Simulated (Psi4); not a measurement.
# Be2H2Cl2 ((ClBe-mu-H)2): LRC-wPBEh/def2-TZVPD (density fitting)

What is the energy change on altering one bond length of Be2H2Cl2 ((ClBe-mu-H)2) at LRC-wPBEh/def2-TZVPD (density fitting)? 

The calculation is run with Psi4 1.11.

1 further run of the same task is left out (it didn't finish).

## 1. The system as given

The species is Be2H2Cl2 (6 atoms), meant as a singlet with charge 0. Geometry: a GFN2-xTB relaxation, a rough one for these elements and not checked as a minimum.

Bond lengths: Be1–Cl2 1.786 Å, Be4–Cl5 1.788 Å, Be1–H3 1.472 Å, H3–Be4 1.485 Å, Be1–H6 1.485 Å, Be4–H6 1.472 Å. Angles: Be1–H3–Be4 86.1°, Be1–H6–Be4 86.1°, Cl2–Be1–H3 133.3°, Cl2–Be1–H6 132.7°, Cl5–Be4–H6 133.4°, H3–Be4–Cl5 132.7°, H3–Be1–H6 93.9°, H3–Be4–H6 93.9°.

## 2. Energy and gradient at LRC-wPBEh/def2-TZVPD (density fitting)

be2cl2h2.inp reads:

```
memory 1600 mb

molecule geom {
  0 1
  Be     0.138770     0.390780    -0.920240
  Cl     0.400440     1.074490    -2.549450
  H     -0.949960     0.511360     0.063320
  Be    -0.138120    -0.390560     0.919940
  Cl    -0.402170    -1.076590     2.549300
  H      0.951040    -0.509480    -0.062880
  units angstrom
}

set basis def2-TZVPD

result, w = gradient("lrc-wpbeh", return_wfn=True)
print_variables()
```

The run is started by

```console
psi4 -i be2cl2h2.inp -o be2cl2h2.out -n 1
```

be2cl2h2.out:

```text
[...]
  Running in c1 symmetry.
[...]
  Nuclear repulsion =  108.711295728007201
[...]
  Multiplicity = 1
[...]
  Nalpha       = 22
  Nbeta        = 22
[...]
    Number of basis functions: 154
[...]
   @DF-RKS iter   1:  -950.87578493853732   -7.09477e-01   2.79802e-03 ADIIS/DIIS
[...]
   @DF-RKS iter  10:  -950.93332757616906   -6.70752e-12   2.91127e-09 DIIS
[...]
    Orbital Energies [Eh]
    ---------------------
    Doubly Occupied:
       1A   -101.575135     2A   -101.575051     3A     -9.541414
       4A     -9.541303     5A     -7.288524     6A     -7.288421
       7A     -7.286536     8A     -7.286424     9A     -7.285486
      10A     -7.285376    11A     -4.152503    12A     -4.152001
      13A     -0.912149    14A     -0.911864    15A     -0.588756
      16A     -0.487116    17A     -0.479160    18A     -0.469020
      19A     -0.426621    20A     -0.423592    21A     -0.423535
      22A     -0.391432
[...]
  @DF-RKS Final Energy:  -950.93332757616906
   => Energetics <=
    Nuclear Repulsion Energy =            108.7112957280072010
    One-Electron Energy =               -1527.8172234083626790
    Two-Electron Energy =                 514.7991934806142353
    DFT Exchange-Correlation Energy =     -46.6265933764277918
    Empirical Dispersion Energy =           0.0000000000000000
    VV10 Nonlocal Energy =                  0.0000000000000000
    Total Energy =                       -950.9333275761690629
[...]
 Multipole Moments:
 ------------------------------------------------------------------------------------
     Multipole            Electronic (a.u.)      Nuclear  (a.u.)        Total (a.u.)
 ------------------------------------------------------------------------------------
 L = 1.  Multiply by 2.5417464519 to convert [e a0] to [Debye]
 Dipole X            :          0.0007921            0.0008624            0.0016545
 Dipole Y            :         -0.0003675            0.0020299            0.0016624
 Dipole Z            :         -0.0026808            0.0006808           -0.0020000
 Magnitude           :                                                    0.0030824
[...]
  -Total Gradient:
     Atom            X                  Y                   Z
    ------   -----------------  -----------------  -----------------
       1        0.001767715408     0.007407524917    -0.016655462386
       2       -0.001600488439    -0.004187804851     0.010013724318
       3        0.003133320207    -0.001234422534    -0.001008915947
       4       -0.001636808245    -0.007314067802     0.016139012689
       5        0.001511215948     0.003990999883    -0.009494955019
       6       -0.003175300145     0.001337358973     0.001006868075
[...]
```

Run time: 13 s. Hardware: 1 thread of Intel Xeon Platinum 8488C (Sapphire Rapids), shared host; peak memory 0.85 GiB.

## 3. The distorted shape

be2cl2h2.py reads:

```python
import psi4

psi4.set_memory('1600 MB')
psi4.set_num_threads(1)
psi4.set_output_file('output.dat', False)

m = psi4.geometry("""
Be     0.402819     1.076806    -2.549591
Cl     0.664489     1.760516    -4.178801
H     -0.685911     1.197386    -1.566031
Be     0.125929     0.295466    -0.709411
Cl    -0.402170    -1.076590     2.549300
H      1.215089     0.176546    -1.692231
""")

psi4.set_options({
    'basis': 'def2-TZVPD',
    'reference': 'rks',
})

result = psi4.gradient('LRC-WPBEH', molecule=m)
print('gradient / Eh bohr^-1')
print(result.np.round(6))
```

The run is started by

```console
python be2cl2h2.py
```

output.dat:

```text
[...]
  Running in c1 symmetry.
[...]
  Nuclear repulsion =   86.818539828406287
[...]
  Multiplicity = 1
[...]
  Nalpha       = 22
  Nbeta        = 22
[...]
    Number of basis functions: 154
[...]
   @DF-RKS iter   1:  -950.62028210362985   -8.04985e-01   3.44918e-03 ADIIS/DIIS
[...]
   @DF-RKS iter  13:  -950.76210318574203   -7.31006e-11   5.41766e-09 DIIS
[...]
    Orbital Energies [Eh]
    ---------------------
    Doubly Occupied:
       1A   -101.614036     2A   -101.494416     3A     -9.579889
       4A     -9.455464     5A     -7.327084     6A     -7.324987
       7A     -7.323956     8A     -7.205441     9A     -7.199234
      10A     -7.199173    11A     -4.295916    12A     -4.209435
      13A     -0.949278    14A     -0.791346    15A     -0.657126
      16A     -0.521950    17A     -0.520248    18A     -0.461129
      19A     -0.447133    20A     -0.328569    21A     -0.318331
      22A     -0.318159
[...]
  @DF-RKS Final Energy:  -950.76210318574203
   => Energetics <=
    Nuclear Repulsion Energy =             86.8185398284062870
    One-Electron Energy =               -1484.2287182678887802
    Two-Electron Energy =                 493.1496955253205670
    DFT Exchange-Correlation Energy =     -46.5016202715802507
    Empirical Dispersion Energy =           0.0000000000000000
    VV10 Nonlocal Energy =                  0.0000000000000000
    Total Energy =                       -950.7621031857421485
[...]
 Multipole Moments:
 ------------------------------------------------------------------------------------
     Multipole            Electronic (a.u.)      Nuclear  (a.u.)        Total (a.u.)
 ------------------------------------------------------------------------------------
 L = 1.  Multiply by 2.5417464519 to convert [e a0] to [Debye]
 Dipole X            :          0.4355536            0.0508185            0.4863722
 Dipole Y            :          1.1434456            0.1318210            1.2752666
 Dipole Z            :         -2.7153247           -0.3075805           -3.0229052
 Magnitude           :                                                    3.3167482
[...]
  -Total Gradient:
     Atom            X                  Y                   Z
    ------   -----------------  -----------------  -----------------
       1       -0.000600467159     0.001025477892    -0.001473741297
       2       -0.000485609164    -0.001260534568     0.003036293194
       3        0.005204889590     0.003484805160    -0.012545796141
       4        0.002932095851     0.004063960463    -0.011126427148
       5       -0.005264710637    -0.013688040023     0.032498430043
       6       -0.001784572767     0.006375514048    -0.010392971743
[...]
```

On the terminal:

```text
gradient / Eh bohr^-1
[[-0.0006    0.001025 -0.001474]
 [-0.000486 -0.001261  0.003036]
 [ 0.005205  0.003485 -0.012546]
 [ 0.002932  0.004064 -0.011126]
 [-0.005265 -0.013688  0.032498]
 [-0.001785  0.006376 -0.010393]]
```

Run time: 15 s. Hardware: 1 thread of Intel Xeon Platinum 8488C (Sapphire Rapids), shared host; peak memory 0.81 GiB.

## 4. What came out

Level: LRC-wPBEh/def2-TZVPD (density fitting).

```
                                                           quantity          value
                                          first shape: total energy  -950.93333 Eh
                                         first shape: dipole moment         0.01 D
                                           first shape: HOMO energy      -10.65 eV
                                           first shape: LUMO energy       -0.79 eV
                                         first shape: HOMO–LUMO gap        9.87 eV
                              first shape: largest force on an atom     0.942 eV/Å
                                      distorted shape: total energy  -950.76210 Eh
                                     distorted shape: dipole moment         8.43 D
                                       distorted shape: HOMO energy       -8.66 eV
                                       distorted shape: LUMO energy       -2.75 eV
                                     distorted shape: HOMO–LUMO gap        5.90 eV
                          distorted shape: largest force on an atom     1.833 eV/Å
energy change with the Be4–Cl5 bond stretched from 1.788 to 3.575 Å       4.659 eV
```

**Reading.** With the Be4–Cl5 bond stretched from 1.788 to 3.575 Å the energy rises by 4.66 eV (450 kJ/mol). The first shape isn't relaxed at this level, so the change isn't measured from a minimum. A restricted reference can't describe the breaking bond well at this length. The largest force (first shape) is 0.94 eV/Å: the shape isn't a stationary point for this species at this level.
